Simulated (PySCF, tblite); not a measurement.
**C₂H₉ClGe₂O₂: geometry, infrared bands and NMR shifts**

Aim: predict the infrared bands and NMR shifts of C₂H₉ClGe₂O₂ (`Cl[CH2][GeH2][O]C[O][GeH3]`).

Programs: tblite 0.8.0 and PySCF 2.14.0, with density-fitted response routines of our own. Each step states its level of theory. These are calculated values for one molecule in the gas phase, unless marked as measured. Atoms count from 0, in the outputs and in this text.

## Step 1: The molecule as given

16 atoms, charge 0, multiplicity 1; geometry from: force field or distance geometry start.

Bonds of the start (Å): Cl0–C1 1.78, C1–Ge2 1.97, Ge2–O3 1.76, O3–C4 1.36, C4–O5 1.39, O5–Ge6 1.78, C1–H7 1.09, C1–H8 1.12, Ge2–H9 1.55, Ge2–H10 1.54, C4–H11 1.12, C4–H12 1.11, Ge6–H13 1.55, Ge6–H14 1.54, Ge6–H15 1.56.

## Step 2: Optimising the geometry with GFN2-xTB

Job settings and geometry (Å):

```
{"job": {"kind": "relax", "xc": "GFN2-xTB", "basis": "xTB"}, "charge": 0, "multiplicity": 1}
Cl    -2.460400     2.164900    -0.104000
C     -2.883200     0.466000     0.194200
Ge    -1.425300    -0.716100    -0.388800
O      0.086900    -0.232500     0.374400
C      0.766400     0.752400    -0.265900
O      1.927500     1.015200     0.444900
Ge     2.939400    -0.442600     0.541600
H     -3.822200     0.172600    -0.275300
H     -2.985600     0.275600     1.289600
H     -1.803300    -2.139200     0.087700
H     -1.403500    -0.734900    -1.931800
H      1.056500     0.321000    -1.258900
H      0.189300     1.692200    -0.398300
H      3.312600    -0.863800    -0.904800
H      2.241600    -1.605800     1.278400
H      4.255700    -0.116300     1.305700
```

Command:

```console
OMP_NUM_THREADS=1 python probes_run.py task.json out
```

One launch serves the whole session: the jobs run in the order shown.

The log of the run:

```text
step      E/eV     max force
  0    -691.43959    1.747
  1    -691.57323    0.805
  2    -691.65962    0.534
  3    -691.70570    0.605
  4    -691.74101    0.493
  5    -691.77172    0.358
  6    -691.79374    0.449
  7    -691.81608    0.461
  8    -691.83494    0.356
  9    -691.84684    0.263
 10    -691.85457    0.202
 11    -691.86108    0.172
 12    -691.86756    0.215
 13    -691.87512    0.246
 14    -691.88307    0.237
 15    -691.89023    0.212
 16    -691.89632    0.172
 17    -691.90246    0.193
 18    -691.90870    0.221
 19    -691.91396    0.187
 20    -691.91890    0.215
 21    -691.92445    0.223
 22    -691.93039    0.232
 23    -691.93588    0.202
 24    -691.94005    0.135
 25    -691.94298    0.124
 26    -691.94554    0.116
 27    -691.94836    0.120
 28    -691.95132    0.147
 29    -691.95434    0.137
 30    -691.95758    0.134
 31    -691.96070    0.123
 32    -691.96329    0.126
 33    -691.96552    0.103
 34    -691.96764    0.132
 35    -691.96961    0.133
 36    -691.97161    0.102
 37    -691.97366    0.109
 38    -691.97543    0.136
 39    -691.97797    0.140
 40    -691.98114    0.166
 41    -691.98453    0.158
 42    -691.98805    0.172
 43    -691.99098    0.198
 44    -691.99419    0.206
 45    -691.99749    0.198
 46    -692.00393    0.202
 47    -692.00635    0.202
 48    -692.01098    0.130
 49    -692.01460    0.135
 50    -692.01941    0.138
 51    -692.02358    0.164
 52    -692.02608    0.225
 53    -692.02862    0.139
 54    -692.03026    0.089
 55    -692.03289    0.122
 56    -692.03435    0.108
 57    -692.03646    0.094
 58    -692.03848    0.113
 59    -692.04135    0.184
 60    -692.04431    0.196
 61    -692.04661    0.128
 62    -692.04802    0.092
 63    -692.04917    0.102
 64    -692.05035    0.106
 65    -692.05150    0.093
 66    -692.05257    0.086
 67    -692.05358    0.091
 68    -692.05466    0.106
 69    -692.05592    0.107
 70    -692.05706    0.066
 71    -692.05764    0.050
 72    -692.05795    0.042
 73    -692.05823    0.048
 74    -692.05856    0.050
 75    -692.05888    0.040
 76    -692.05918    0.046
 77    -692.05950    0.052
 78    -692.05988    0.049
 79    -692.06026    0.039
 80    -692.06052    0.036
 81    -692.06068    0.039
 82    -692.06082    0.035
 83    -692.06098    0.028
 84    -692.06113    0.024
 85    -692.06124    0.023
 86    -692.06133    0.020
 87    -692.06142    0.024
 88    -692.06154    0.025
 89    -692.06168    0.024
 90    -692.06180    0.025
 91    -692.06192    0.029
 92    -692.06207    0.038
 93    -692.06232    0.050
 94    -692.06267    0.059
 95    -692.06306    0.056
 96    -692.06343    0.040
 97    -692.06377    0.041
 98    -692.06415    0.049
 99    -692.06460    0.057
100    -692.06495    0.042
101    -692.06518    0.045
102    -692.06537    0.033
103    -692.06567    0.038
104    -692.06590    0.049
105    -692.06658    0.070
106    -692.06740    0.073
107    -692.06822    0.057
108    -692.06880    0.043
109    -692.06906    0.027
110    -692.06916    0.023
111    -692.06924    0.023
112    -692.06929    0.024
113    -692.06935    0.020
114    -692.06941    0.020
115    -692.06946    0.018
116    -692.06949    0.020
117    -692.06953    0.014
118    -692.06956    0.018
119    -692.06961    0.018
120    -692.06967    0.018
121    -692.06970    0.014
122    -692.06972    0.009
```

Relaxation path: (not every step is listed)

```csv
step,energy from step 0 (eV),largest force (eV/Å)
0,0.0000,1.7471
1,-0.1336,0.8050
2,-0.2200,0.5344
3,-0.2661,0.6048
4,-0.3014,0.4932
5,-0.3321,0.3584
6,-0.3542,0.4494
7,-0.3765,0.4608
8,-0.3954,0.3561
18,-0.4691,0.2214
28,-0.5117,0.1473
38,-0.5358,0.1364
48,-0.5714,0.1300
58,-0.5989,0.1128
68,-0.6151,0.1061
78,-0.6203,0.0489
88,-0.6220,0.0254
98,-0.6246,0.0494
108,-0.6292,0.0434
117,-0.6299,0.0137
118,-0.6300,0.0179
119,-0.6300,0.0176
120,-0.6301,0.0185
121,-0.6301,0.0136
122,-0.6301,0.0093
```

Close pairs (by a distance rule), those that changed most:

```csv
bond,before (Å),after (Å),change (Å)
Ge6–H15,1.557,1.492,-0.064
Ge6–H13,1.552,1.498,-0.054
O3–C4,1.357,1.406,+0.049
Ge2–H9,1.548,1.501,-0.047
Ge6–H14,1.544,1.498,-0.045
Ge2–H10,1.543,1.508,-0.035
C1–Ge2,1.965,1.995,+0.030
C1–H8,1.117,1.088,-0.028
```

The end geometry stands in the next job.

## Step 3: Vibrational analysis with GFN2-xTB

Job settings and geometry (Å):

```
{"job": {"kind": "ir", "xc": "GFN2-xTB", "basis": "xTB"}, "charge": 0, "multiplicity": 1}
Cl    -2.640248     1.904889    -0.599904
C     -2.733429     0.339279     0.240406
Ge    -1.369999    -0.812237    -0.651884
O      0.227738    -0.363607    -0.059132
C      0.755960     0.928302    -0.225679
O      2.095275     0.901685     0.058025
Ge     2.796304    -0.619107     0.639816
H     -3.752814    -0.022812     0.142472
H     -2.516317     0.514890     1.292230
H     -1.376449    -2.259590    -0.254065
H     -1.398798    -0.553108    -2.137200
H      0.601818     1.276972    -1.260255
H      0.247109     1.631945     0.451455
H      2.709241    -1.686895    -0.407188
H      2.154624    -1.042664     1.925978
H      4.192388    -0.128998     0.833517
```

The log of the run:

```text
mode    cm-1     km/mol
  1      27.5      0.16
  2      42.7      1.01
  3      52.1      0.00
  4      79.4      3.30
  5     107.4      6.33
  6     145.6      2.41
  7     169.2      6.36
  8     211.6     10.31
  9     226.8      2.55
 10     356.3     67.46
 11     446.4     58.23
 12     490.9     64.01
 13     557.6     59.77
 14     574.9    166.45
 15     577.1     99.33
 16     628.7     15.56
 17     642.8    113.58
 18     704.5     39.02
 19     715.1    187.26
 20     735.2     87.03
 21     753.8     49.12
 22     757.8    258.53
 23     811.6    173.03
 24     817.6    144.64
 25    1036.8    175.80
 26    1056.0      3.98
 27    1088.3     20.19
 28    1122.8    249.75
 29    1141.2      3.93
 30    1239.1      4.17
 31    1357.7     18.78
 32    1399.5      6.23
 33    1513.1      4.19
 34    1920.6    155.98
 35    1957.0     50.28
 36    2004.8    464.28
 37    2021.7    509.34
 38    2080.0    462.70
 39    2810.9     76.85
 40    2860.2    104.94
 41    2976.5      2.33
 42    3000.3      1.52
```

Which atoms move in the most intense modes:

```csv
cm⁻¹,km/mol,atoms
715,187.3,"O3 22 %, C1 16 %, O5 16 %, H15 13 %"
758,258.5,"H15 28 %, H14 25 %, H13 22 %, H10 11 %"
812,173.0,"H15 50 %, H14 36 %, H13 13 %"
1037,175.8,"C4 51 %, O3 43 %"
1123,249.8,"C4 51 %, O5 44 %"
2005,464.3,"H9 78 %, H10 20 %"
2022,509.3,"H13 51 %, H14 47 %"
2080,462.7,H15 86 %
```

## Step 4: NMR shieldings: PBE0/pcSseg-1

The job, as its differences from that of step 3:

```diff
@@ -1,2 +1,2 @@
-{"job": {"kind": "ir", "xc": "GFN2-xTB", "basis": "xTB"}, "charge": 0, "multiplicity": 1}
+{"job": {"kind": "nmr", "xc": "PBE0", "basis": "pcSseg-1"}, "charge": 0, "multiplicity": 1}
 Cl    -2.640248     1.904889    -0.599904
```

With the program's defaults for keys left out, this is: GIAO PBE0/pcSseg-1 NMR shielding, non-relativistic, gas phase.

The log of the run:

```text
coarse grid: 64120 points
cycle   1  E = -4844.6377408532  dE = -5.288e-01  |g| = 1.506e+00  |ddm| = 3.765e+00
cycle   2  E = -4844.2605856214  dE =  3.772e-01  |g| = 2.032e+00  |ddm| = 2.107e+00
cycle   3  E = -4844.8474046876  dE = -5.868e-01  |g| = 3.378e-01  |ddm| = 1.595e+00
cycle   4  E = -4844.8672672323  dE = -1.986e-02  |g| = 8.963e-02  |ddm| = 2.732e-01
cycle   5  E = -4844.8681017153  dE = -8.345e-04  |g| = 1.726e-02  |ddm| = 6.230e-02
cycle   6  E = -4844.8681416327  dE = -3.992e-05  |g| = 8.917e-03  |ddm| = 1.722e-02
cycle   7  E = -4844.8681555230  dE = -1.389e-05  |g| = 1.814e-03  |ddm| = 6.307e-03
cycle   8  E = -4844.8681560816  dE = -5.586e-07  |g| = 4.809e-04  |ddm| = 1.542e-03
final grid: 131008 points
cycle   9  E = -4844.8681625328  dE = -8.949e-09  |g| = 6.726e-04  |ddm| = 1.495e-03
cycle  10  E = -4844.8681624236  dE =  1.092e-07  |g| = 1.012e-03  |ddm| = 1.193e-03
cycle  11  E = -4844.8681626240  dE = -2.004e-07  |g| = 1.031e-04  |ddm| = 7.194e-04
cycle  12  E = -4844.8681626260  dE = -1.985e-09  |g| = 1.077e-05  |ddm| = 6.736e-05
cycle  13  E = -4844.8681626261  dE = -2.728e-11  |g| = 5.553e-06  |ddm| = 1.279e-05
converged SCF energy = -4844.8681626261

GIAO shielding tensors (ppm)
atom      isotropic    diamagn.    paramagn.     s11        s22        s33       span
  0 Cl     908.911    1146.764    -237.852    799.715    847.450   1079.568    279.853
  1 C      151.733     252.145    -100.412    134.919    142.598    177.682     42.764
  2 Ge    1343.115    2755.481   -1412.367   1244.566   1337.776   1447.002    202.436
  3 O      267.593     407.771    -140.177    198.940    261.366    342.474    143.533
  4 C       91.225     241.618    -150.393     71.360     88.323    113.991     42.632
  5 O      283.196     401.808    -118.612    189.145    267.695    392.749    203.604
  6 Ge    1445.757    2755.305   -1309.548   1322.171   1395.804   1619.295    297.124
  7 H       28.592      28.576       0.016     22.242     27.425     36.108     13.867
  8 H       28.332      30.659      -2.327     23.675     26.768     34.552     10.877
  9 H       26.471      29.319      -2.848     19.137     22.218     38.060     18.923
 10 H       26.580      28.766      -2.186     20.334     22.453     36.952     16.618
 11 H       26.236      29.918      -3.682     20.426     28.785     29.496      9.070
 12 H       26.033      30.669      -4.636     18.929     28.367     30.805     11.876
 13 H       26.844      29.267      -2.423     19.690     23.676     37.167     17.477
 14 H       26.804      29.445      -2.641     19.840     23.452     37.121     17.280
 15 H       27.348      28.166      -0.818     20.505     22.528     39.012     18.506
```

Run time: 86 s. Hardware: 1 thread of Arm Neoverse N1, shared host; peak memory 0.97 GiB.

Shifts follow as δ = σ(reference) − σ, with reference shieldings (ppm) from runs at the same level and on the same kind of geometry: ¹H TMS 31.72, ¹³C TMS 186.9, ¹⁷O H2O 336.1, ⁷³Ge GeMe4 1331, ³⁵Cl HCl 950. The references are single molecules in the gas phase, so shifts against H2O, NH3, PH3, H3PO4 or CFCl3 are not on the usual liquid scales and can be off by tens of ppm. Atoms listed in one row are averaged.

```csv
atoms,environment,σ (ppm),δ (ppm)
C4,sp3 carbon bearing two oxygens,91.2,95.7
C1,sp3 CH2 bonded to Cl and Ge,151.7,35.2
"H11, H12",hydrogen on an sp3 carbon bearing two oxygens,26.13,5.58
"H9, H10","hydrogen on a germanium bonded to C, O",26.53,5.19
"H13, H14, H15",hydrogen on a germanium bonded to O,27.00,4.72
"H7, H8",hydrogen on an sp3 CH2 bonded to Cl and Ge,28.46,3.26
Cl0,chlorine bonded to C,909,41
Ge2,"germanium bonded to C, O, 2 H",1343,-12
Ge6,"germanium bonded to O, 3 H",1446,-115
O3,"oxygen bonded to C, Ge",267.6,68.5
O5,"oxygen bonded to C, Ge",283.2,52.9
```

Charges from the same density, by scheme (e):

```csv
atoms,Mulliken,IAO,Hirshfeld,ESP fit
Cl0,-0.15,-0.09,-0.05,-0.12
C1,-0.46,-0.52,-0.12,-0.48
Ge2,0.71,0.87,0.42,0.55
O3,-0.78,-0.61,-0.22,-0.39
C4,0.40,0.15,0.05,0.45
O5,-0.71,-0.61,-0.25,-0.52
Ge6,0.54,0.73,0.36,0.50
```

Mayer bond orders: Cl0–C1 0.95, C1–Ge2 0.86, Ge2–O3 0.77, O3–C4 0.88, C4–O5 0.98, O5–Ge6 0.79.

## Step 5: Results

```
                                                              quantity                       value
                             strongest single infrared mode (GFN2-xTB)       2022 cm⁻¹, 509 km/mol
                                          zero-point energy (GFN2-xTB)               61.8 kcal/mol
                                ¹³C shifts against TMS (PBE0/pcSseg-1)              95.7, 35.2 ppm
¹H shifts against TMS (PBE0/pcSseg-1, means over atoms taken as alike)  5.58, 5.19, 4.72, 3.26 ppm
                               ³⁵Cl shifts against HCl (PBE0/pcSseg-1)                      41 ppm
                             ⁷³Ge shifts against GeMe4 (PBE0/pcSseg-1)               -12, -115 ppm
                                ¹⁷O shifts against H2O (PBE0/pcSseg-1)              68.5, 52.9 ppm
```

What this shows: Over 122 steps the energy fell by 0.630 eV; of the close pairs, Ge6–H15 changed most, 1.557 to 1.492 Å. All 42 modes are real, so the xTB geometry is a minimum. The strongest single mode, at 2022 cm⁻¹, moves mainly H13 and H14. Unscaled tight-binding wavenumbers are off by several per cent, some by more. Its intensities can rank the bands wrongly. The most deshielded hydrogen is H11, H12 (mean) (hydrogen on an sp3 carbon bearing two oxygens), at 5.58 ppm: its carbon carries O, an electronegative neighbour. At PBE0/pcSseg-1: The widest tensor belongs to Ge6: span 297 ppm, with a paramagnetic part of -1310 ppm. Spin-orbit coupling is left out, which matters for shieldings and couplings at and beside the heavy atoms.
